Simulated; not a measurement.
# SiTe6: from a guess to a relaxed structure, part 3 of 3

Where does this trial cell of SiTe6 go when cell and atoms are let free?

DFT PBE, scalar-relativistic, plane waves, PAW. Earlier steps stand in the parts before.

## 4. Relaxation on the finer mesh

The end of the coarse run is made exact in the group found at a tolerance of 0.06 Å and reduced to its primitive cell.

input.yaml

```yaml
crystal:
  lattice:
    - [7.4764501864, 0.0, 0.0]
    - [0.0, 7.4764501864, 0.0]
    - [0.0, 0.0, 7.4764501864]
  atoms:
    - { symbol: Si, position: [0.0, 0.0, 0.0] }
    - { symbol: Te, position: [0.183986583, 0.5, 0.5] }
    - { symbol: Te, position: [0.5, 0.183986583, 0.5] }
    - { symbol: Te, position: [0.816013417, 0.5, 0.5] }
    - { symbol: Te, position: [0.5, 0.816013417, 0.5] }
    - { symbol: Te, position: [0.5, 0.5, 0.183986583] }
    - { symbol: Te, position: [0.5, 0.5, 0.816013417] }
basis:
  ecutwfc: 420
kpoints:
  mp_grid: { grid: [6, 6, 6] }
hamiltonian:
  xc: pbe
scf:
  occupations: { method: gaussian, width: 0.1 }
output:
  forces: true
  stress: true
  eigenvalues: true
relax:
  adjacent_minimum: "off"
  f_tol: 0.01
  max_steps: 80
  cell: { stress_tol: 0.05 }
```

Started as:

```console
$ dft run input.yaml --threads 1 --pin off --max-ram 2048MiB --backend cpu --events-out ev --progress --plain --runs-dir out
```

What it wrote:

```text
Warning: RAYON_NUM_THREADS=1 ignored (pool sized by the plan → 1); use --threads N
Engine: dft, aarch64-unknown-linux-gnu
Pseudopotentials: kind: paw
Pseudopotential: Si, paw, valence charge 4, recommended cutoff 420 eV (normal), Si.paw
Pseudopotential: Te, paw, valence charge 16, recommended cutoff 420 eV (normal), Te.paw
Functional definition: PBE
  parameter kappa = 0.804
  parameter beta = 0.06672455060314922
  exchange = pbe_x(kappa = kappa, mu = beta*pi^2/3)
  correlation = pbe_c(beta = beta)
Crystal: 7 atoms, lattice volume = 417.913 Å³
Basis set: ecut = 420 eV, 8217 PW (Γ), exchange–correlation on 100×100×100 points (8 copies of the dense FFT grid, shifted against one another)
Bands: 60, of which v1, the nominal top of the filled ones, is band 50 counted from 1 (49 counted from 0)
Symmetry: 48 space group operations
Space group: Pm-3m (ITA 221), of the structure as read, at distance tolerance 7.5e-5 Å
k-points: 20 of 216
Non-local potential: Si, projectors of the file, l = 0: 2, l = 1: 2, l = 2: 2
Non-local potential: Te, projectors of the file, l = 0: 2, l = 1: 2, l = 2: 2, l = 3: 2
PAW form: soft (Blöchl's): semilocal exchange-correlation on the pseudo side does not see the compensation charge
PAW one-centre angular grid: Si, 110 points (default); XC on 64 Gauss nodes
PAW one-centre angular grid: Te, 590 points (default); XC on 64 Gauss nodes
Initial density: superposition of atomic densities (neutral atoms: chi_scale 0, normalization atom), corrected by the library's trained network
Initial wavefunctions: pseudopotential atomic-orbital guess
Functional: x = pbe(κ = 0.804, μ = 0.2195149727645171), c = pbe(β = 0.06672455060314922)
SCF iter   1: F=—  HF=-42509.347592 eV  |F-HF|=—  |Δ(HF+E_count)|=         —  Δρ=1.88e-2  dr2=1.13e1  ethr=1.77e-3  ⟨swp⟩=11.1  Hψ=5165  notcnv=0
preconditioner: auto → LDOS  [metal: Δε(μ)=0.005 eV  Ē_g=7.039 eV  σ=0.100 eV  W_gap=0.03  n_scr=80 (ndim 8)  ℏωp=11.5 eV  f_vac=0.347  D(μ)=7.79/eV (n_scr^D=32)  β→1.0]
SCF iter   2: F=—  HF=-42521.670262 eV  |F-HF|=—  |Δ(HF+E_count)|=    1.23e1  Δρ=5.58e-2  dr2=9.11e1  ethr=1.77e-3  ⟨swp⟩=5.5  Hψ=2624  notcnv=0  defer=15  recentre
SCF iter   3: F=—  HF=-42508.605696 eV  |F-HF|=—  |Δ(HF+E_count)|=    1.31e1  Δρ=5.22e-3  dr2=9.68e-1  ethr=1.77e-3  ⟨swp⟩=4.0  Hψ=1988  notcnv=0  defer=62
SCF iter   4: F=—  HF=-42508.557139 eV  |F-HF|=—  |Δ(HF+E_count)|=   4.86e-2  Δρ=1.61e-3  dr2=8.53e-2  ethr=9.68e-4  ⟨swp⟩=2.4  Hψ=1505  notcnv=0  defer=48
SCF iter   5: F=—  HF=-42508.555606 eV  |F-HF|=—  |Δ(HF+E_count)|=   1.53e-3  Δρ=1.25e-3  dr2=5.37e-2  ethr=8.53e-5  ⟨swp⟩=1.0  Hψ=1162  notcnv=0  defer=47
SCF iter   6: F=—  HF=-42508.552894 eV  |F-HF|=—  |Δ(HF+E_count)|=   2.71e-3  Δρ=3.74e-4  dr2=4.33e-3  ethr=5.37e-5  ⟨swp⟩=1.0  Hψ=1153  notcnv=0  defer=47
SCF iter   7: F=—  HF=-42508.552681 eV  |F-HF|=—  |Δ(HF+E_count)|=   2.13e-4  Δρ=1.22e-4  dr2=4.71e-4  ethr=4.33e-6  ⟨swp⟩=1.0  Hψ=1153  notcnv=0  defer=47
SCF iter   8: F=—  HF=-42508.552660 eV  |F-HF|=—  |Δ(HF+E_count)|=   2.10e-5  Δρ=2.53e-5  dr2=1.84e-5  ethr=4.71e-7  ⟨swp⟩=1.0  Hψ=1153  notcnv=0  defer=47
SCF iter   9: F=—  HF=-42508.552365 eV  |F-HF|=—  |Δ(HF+E_count)|=   2.95e-4  Δρ=9.82e-6  dr2=2.86e-6  ethr=1.84e-8  ⟨swp⟩=2.0  Hψ=1459  notcnv=0  defer=47
SCF iter  10: F=—  HF=-42508.552365 eV  |F-HF|=—  |Δ(HF+E_count)|=   1.48e-7  Δρ=2.20e-6  dr2=1.09e-7  ethr=2.86e-9  ⟨swp⟩=1.2  Hψ=1160  notcnv=0  defer=47
SCF iter  11: F=-42508.552365 eV  HF=-42508.552365 eV  |F-HF|=3.65e-9  |Δ(HF+E_count)|=  5.82e-11  Δρ=4.93e-7  dr2=4.67e-9  ethr=1.00e-10  ⟨swp⟩=13.5  Hψ=4768  notcnv=0
SCF 1 converged in 11 iterations: F = -42508.552365 eV  dr2 = 4.67e-9
relax step   1: F+E_penalty+E_count = -42508.55236496 eV  Δ(F+E_penalty+E_count) = +0.000e0 eV  max|allowed force component| = 6.894e-2 eV/Å  Δτ_max = 0.0000 Å  P = -0.075 GPa  Ω = 417.913 Å³  (11 SCF iters, dr2 threshold 1.00e-7 eV, accepted)
Crystal: 7 atoms, lattice volume = 417.080 Å³
Initial density: handed on by an earlier stage of this run
Initial wavefunctions: those handed on with the density
iter 1 solved again at ethr=7.82e-8 eV; its pass at ethr=3.10e-3 eV (dr2=7.82e-5 eV) is discarded
SCF iter   1: F=—  HF=-42508.553989 eV  |F-HF|=—  |Δ(HF+E_count)|=         —  Δρ=1.40e-4  dr2=1.12e-4  ethr=7.82e-8  ⟨swp⟩=3.0  Hψ=5519  notcnv=0
preconditioner: auto → LDOS  [metal: Δε(μ)=0.002 eV  Ē_g=6.913 eV  σ=0.100 eV  W_gap=0.01  n_scr=80 (ndim 8)  ℏωp=11.5 eV  f_vac=0.352  D(μ)=27.00/eV (n_scr^D=256)  β→1.0]
SCF iter   2: F=—  HF=-42508.553853 eV  |F-HF|=—  |Δ(HF+E_count)|=   1.36e-4  Δρ=8.09e-5  dr2=6.09e-5  ethr=7.82e-8  ⟨swp⟩=3.0  Hψ=2274  notcnv=0
SCF iter   3: F=—  HF=-42508.553842 eV  |F-HF|=—  |Δ(HF+E_count)|=   1.19e-5  Δρ=3.51e-5  dr2=1.01e-5  ethr=6.09e-8  ⟨swp⟩=2.0  Hψ=2192  notcnv=0
SCF iter   4: F=—  HF=-42508.553839 eV  |F-HF|=—  |Δ(HF+E_count)|=   2.38e-6  Δρ=8.59e-6  dr2=6.27e-7  ethr=1.01e-8  ⟨swp⟩=3.0  Hψ=2292  notcnv=0
SCF iter   5: F=-42508.553839 eV  HF=-42508.553839 eV  |F-HF|=1.95e-8  |Δ(HF+E_count)|=   1.06e-7  Δρ=1.62e-6  dr2=3.58e-8  ethr=2.97e-10  ⟨swp⟩=7.0  Hψ=4652  notcnv=0
SCF 2 converged in 5 iterations: F = -42508.553839 eV  dr2 = 3.58e-8
relax step   2: F+E_penalty+E_count = -42508.55383905 eV  Δ(F+E_penalty+E_count) = -1.474e-3 eV  max|allowed force component| = 1.881e-3 eV/Å  Δτ_max = 0.0056 Å  P = -0.005 GPa  Ω = 417.080 Å³  energy of the carried Pulay correction = +6.596e-5 eV  (5 SCF iters, dr2 threshold 2.97e-7 eV, accepted)
Initial wavefunctions: pseudopotential atomic-orbital guess (no wavefunctions were taken with the density)
iter 1 solved again at ethr=6.11e-7 eV; its pass at ethr=3.10e-3 eV (dr2=6.11e-4 eV) is discarded
SCF iter   1: F=—  HF=-42508.554091 eV  |F-HF|=—  |Δ(HF+E_count)|=         —  Δρ=2.02e-6  dr2=4.05e-8  ethr=6.11e-7  ⟨swp⟩=3.1  Hψ=7499  notcnv=0
eigensolver tolerance schedule: the retry pair's looser diagonalisation over-reported the residual by 15096.27 of it (diagonalisation noise at an unbounded share of the residual, at the tolerance the schedule requests for it); recorded, not acted on — ethr = c·dr2/N_el stays at c = 1.0e-1
preconditioner: auto → LDOS  [metal: Δε(μ)=0.002 eV  Ē_g=6.912 eV  σ=0.100 eV  W_gap=0.01  n_scr=80 (ndim 8)  ℏωp=11.5 eV  f_vac=0.352  D(μ)=27.02/eV (n_scr^D=256)  β→1.0]
SCF iter   2: F=—  HF=-42508.553778 eV  |F-HF|=—  |Δ(HF+E_count)|=   3.12e-4  Δρ=1.53e-6  dr2=1.36e-8  ethr=4.05e-11  ⟨swp⟩=4.5  Hψ=3377  notcnv=0
SCF iter   3: F=—  HF=-42508.553778 eV  |F-HF|=—  |Δ(HF+E_count)|=  2.76e-10  Δρ=7.50e-7  dr2=6.04e-9  ethr=1.36e-11  ⟨swp⟩=2.0  Hψ=2194  notcnv=0
SCF iter   4: F=—  HF=-42508.553778 eV  |F-HF|=—  |Δ(HF+E_count)|=  4.37e-11  Δρ=3.18e-7  dr2=1.00e-9  ethr=6.04e-12  ⟨swp⟩=2.0  Hψ=2215  notcnv=0
SCF iter   5: F=—  HF=-42508.553778 eV  |F-HF|=—  |Δ(HF+E_count)|=  9.46e-11  Δρ=1.98e-7  dr2=2.79e-10  ethr=1.00e-12  ⟨swp⟩=2.0  Hψ=1438  notcnv=0
SCF iter   6: F=-42508.553778 eV  HF=-42508.553778 eV  |F-HF|=2.91e-11  |Δ(HF+E_count)|=  4.37e-11  Δρ=8.82e-8  dr2=6.57e-11  ethr=1.00e-12  ⟨swp⟩=6.3  Hψ=4615  notcnv=0
SCF 3 converged in 6 iterations: F = -42508.553778 eV  dr2 = 6.57e-11
relax step   3: F+E_penalty+E_count = -42508.55377847 eV  Δ(F+E_penalty+E_count) = +6.058e-5 eV  max|allowed force component| = 1.889e-3 eV/Å  Δτ_max = 0.0000 Å  P = -0.005 GPa  Ω = 417.080 Å³  stress off target by 4.63e-3 GPa  SCF on the basis re-selected at this cell (its energy is not comparable with the rows above)  (6 SCF iters)
basis re-selected at this cell: Δ(F+E_penalty+E_count) = +6.058e-5 eV, ΔP = +0.000 GPa vs the last step (what re-selecting the basis moved, of the pressure what is left beyond the Pulay correction that the steps carried, after the strain that the cell walked since its last selection, with what the two solves' SCF thresholds leave and, on support functions, any second-order correction that the steps lacked; it is no measure of the basis error at this ecutwfc). This SCF's stress stands 4.63e-3 GPa from its target on what of the cell is left free (relax.cell.stress_tol is 5.00e-2 GPa) and its largest allowed force component is 1.89e-3 eV/Å (relax.f_tol is 1.00e-2 eV/Å): within both
SCF converged after 6 iterations
Free energy (F): -42508.553778 eV
Harris-Foulkes:  -42508.553778 eV  (|F-HF|=2.91e-11)
Internal energy: -42508.418695 eV  (E = F + TS)
E sigma→0 (E₀):  -42508.486237 eV
Entropy (-TS):   -0.135084 eV (-19.298 meV/atom)
Fermi energy:    2.488661 eV
--- Per-component energies (eV) ---
  E_band       = -2179.566616
  E_kinetic    = 1110.233789
  E_local      = -15122.311111  (includes V_loc(G=0)·N_el)
  E_nonlocal   = -1836.369133
  E_hartree    = 8301.896738
  E_xc         = -791.223011
  E_vxc        = -657.552800  (∫ρ·V_xc dr)
  E_paw        = -28483.093274  (= ΣΔE_a)
  E_vpaw       = -2277.360134  (= ΣTr[D̂ρ^β])
  E_aug_tail   = -0.001179  (compensation charges beyond the density's cutoff)
  E_ewald      = -5687.551513
  E_smearing   = -0.135084  (= −TS)
  E_closure    = 0.000000  (closes the sum)
  Σ components = -42508.553778   (vs F -42508.553778, Δ=0.00e0)
--- Forces (eV/Å), atoms counted from 1 ---
  atom   1  Si    -0.00000000     0.00000000     0.00000000
  atom   2  Te    -0.00188894     0.00000000    -0.00000000
  atom   3  Te    -0.00000000    -0.00188894     0.00000000
  atom   4  Te     0.00188894    -0.00000000     0.00000000
  atom   5  Te     0.00000000     0.00188894    -0.00000000
  atom   6  Te    -0.00000000    -0.00000000    -0.00188894
  atom   7  Te     0.00000000     0.00000000     0.00188894
  max |Σ_I F_I| component: 7.31e-18 eV/Å
--- Stress (GPa, compression-positive) ---
       -0.004629      -0.000000       0.000000
       -0.000000      -0.004629       0.000000
        0.000000       0.000000      -0.004629
  P = ⅓ Tr σ = -0.0046 GPa (-0.046 kbar)
--- Band table (eV; the first three rows and the last of 20) ---
  k-point 0: bands = ["-34.7417", "-34.7276", "-34.7276", "-34.6296", "-34.6296", "-34.6296", "-34.6245", "-34.6245", "-34.6245", "-34.5935", "-34.5935", "-34.5935", "-34.5766", "-34.5766", "-34.5766", "-34.5665", "-34.5665", "-34.5665", "-34.4992", "-34.4992", "-34.4978", "-34.4973", "-34.4973", "-34.4973", "-34.4906", "-34.4906", "-34.4896", "-34.4896", "-34.4896", "-34.4854", "-10.4155", "-9.0499", "-9.0499", "-7.5677", "-7.5677", "-7.5677", "-4.3254", "-3.5945", "-0.0679", "-0.0679", "-0.0679", "-0.0013", "-0.0013", "-0.0013", "0.5337", "0.5337", "0.5337", "0.6939", "0.6939", "2.5558", "2.5558", "2.5558", "4.1109", "4.1109", "4.1109", "4.1571", "4.1571", "4.1571", "5.4251", "6.6762"]
  k-point 1: bands = ["-34.7409", "-34.7285", "-34.7276", "-34.6297", "-34.6297", "-34.6294", "-34.6253", "-34.6253", "-34.6245", "-34.5935", "-34.5913", "-34.5913", "-34.5767", "-34.5766", "-34.5766", "-34.5678", "-34.5678", "-34.5665", "-34.4992", "-34.4989", "-34.4988", "-34.4973", "-34.4973", "-34.4960", "-34.4908", "-34.4906", "-34.4906", "-34.4895", "-34.4895", "-34.4847", "-10.3761", "-9.1609", "-9.0498", "-7.5666", "-7.5666", "-7.4954", "-4.3245", "-3.4427", "-0.5358", "-0.3662", "-0.3662", "-0.0004", "0.1170", "0.1170", "0.5255", "0.6942", "0.8389", "0.8389", "0.8569", "2.5393", "2.5531", "2.5531", "3.7314", "3.7314", "4.1110", "4.2997", "4.3744", "4.3744", "5.6067", "6.7812"]
  k-point 2: bands = ["-34.7389", "-34.7307", "-34.7276", "-34.6299", "-34.6299", "-34.6289", "-34.6267", "-34.6267", "-34.6245", "-34.5935", "-34.5863", "-34.5863", "-34.5770", "-34.5766", "-34.5766", "-34.5714", "-34.5714", "-34.5665", "-34.4997", "-34.4992", "-34.4976", "-34.4973", "-34.4973", "-34.4944", "-34.4926", "-34.4916", "-34.4906", "-34.4894", "-34.4894", "-34.4839", "-10.2787", "-9.3803", "-9.0497", "-7.5645", "-7.5645", "-7.3734", "-4.3241", "-3.0038", "-1.3746", "-0.6196", "-0.6196", "0.0014", "0.1428", "0.1428", "0.5095", "0.6947", "0.9944", "1.4006", "1.4006", "2.4810", "2.5467", "2.5467", "3.2155", "3.2155", "4.1113", "4.4853", "4.4853", "4.5474", "6.1290", "6.9899"]
  k-point 19: bands = ["-34.7323", "-34.7323", "-34.7323", "-34.6398", "-34.6398", "-34.6398", "-34.6131", "-34.6131", "-34.6131", "-34.5869", "-34.5824", "-34.5824", "-34.5824", "-34.5784", "-34.5784", "-34.5784", "-34.5726", "-34.5726", "-34.5023", "-34.4950", "-34.4950", "-34.4948", "-34.4948", "-34.4936", "-34.4936", "-34.4936", "-34.4929", "-34.4929", "-34.4929", "-34.4810", "-9.4962", "-9.4962", "-9.4962", "-9.2070", "-6.5118", "-6.5118", "-4.3210", "-1.8577", "-1.8577", "-1.8577", "-1.1351", "-1.1351", "-1.1351", "1.0979", "1.6220", "1.6220", "1.6220", "2.2832", "2.2832", "2.2832", "2.5421", "2.5421", "2.5421", "2.5737", "2.5737", "2.5737", "6.3225", "6.5539", "6.5539", "7.5926"]
--- Relaxed structure (2 steps of the walk, 2 accepted, 1 SCFs on fresh bases) ---
  F+E_penalty+E_count = -42508.55377847 eV   max|allowed force component| = 1.889e-3 eV/Å   (the final SCF, on the basis selected at the relaxed cell)
  cell:  # Å, volume = 417.0804 Å³
    - [7.471479361080694, 2.407412430484045e-35, -3.209883240645393e-35]
    - [2.407412430484045e-35, 7.471479361080694, 0.0]
    - [-6.419766481290786e-35, 0.0, 7.471479361080694]
  atoms:
    - { symbol: Si, position: [-1.657321544628561e-20, 6.629286178514226e-20, 6.629286178514225e-20] }
    - { symbol: Te, position: [0.18323897054960023, 0.49999999999999994, 0.49999999999999994] }
    - { symbol: Te, position: [0.49999999999999994, 0.18323897054960023, 0.49999999999999994] }
    - { symbol: Te, position: [0.8167610294503995, 0.49999999999999994, 0.49999999999999994] }
    - { symbol: Te, position: [0.49999999999999994, 0.8167610294503995, 0.49999999999999994] }
    - { symbol: Te, position: [0.49999999999999994, 0.49999999999999994, 0.18323897054960023] }
    - { symbol: Te, position: [0.49999999999999994, 0.49999999999999994, 0.8167610294503995] }
```

It took 83 s on 1 thread of Arm Neoverse V2, shared host; peak memory 0.73 GiB.

Step by step:

| step | E - E(step 1) (eV/cell) | largest force component (eV/Å) | pressure (GPa) | volume (Å³) |
| --- | --- | --- | --- | --- |
| 1 | 0.0000 | 0.0689 | -0.07 | 417.91 |
| 2 | -0.0015 | 0.0019 | 0.00 | 417.08 |
| 3 | -0.0014 | 0.0019 | 0.00 | 417.08 |

Step 1 is the start. Step 3 repeats the geometry before it on a plane-wave basis chosen anew for that cell, so its energy need not be comparable with the rows above.

|  | before | after | change |
| --- | --- | --- | --- |
| a (Å) | 7.476 | 7.471 | -0.1 % |
| b (Å) | 7.476 | 7.471 | -0.1 % |
| c (Å) | 7.476 | 7.471 | -0.1 % |
| volume (Å³/atom) | 59.70 | 59.58 | -0.2 % |
| shortest distance (Å) | 2.751 | 2.738 | -0.5 % |
| space group (0.01 Å) | Pm-3m | Pm-3m | same |

Forces and stress were held to the start's 48 operations: a distortion of lower symmetry was not tested.

## 5. Summary of results

The summary covers parts 1 to 3. Changes of volume or cell count from the first structure of part 1.

| quantity | value |
| --- | --- |
| symmetry at the end (tolerance 0.05 Å) | space group Pm-3m (No. 221) |
| conventional cell | a = 7.471 Å, b = 7.471 Å, c = 7.471 Å, α = 90.00°, β = 90.00°, γ = 90.00° |
| volume | 59.58 Å³/atom |
| energy over the elements | +1.01 eV/atom |
| gap on the mesh | none (metal) |

**Reading.** The space group Pm-3m (No. 221) is kept, and the volume per atom grows by 99.0 % from the first guess. The formation energy is positive, so the separate elements lie lower. No finished test with a distortion of lower symmetry is shown, so the end may be a saddle point. The runs treat Te without spin-orbit coupling.
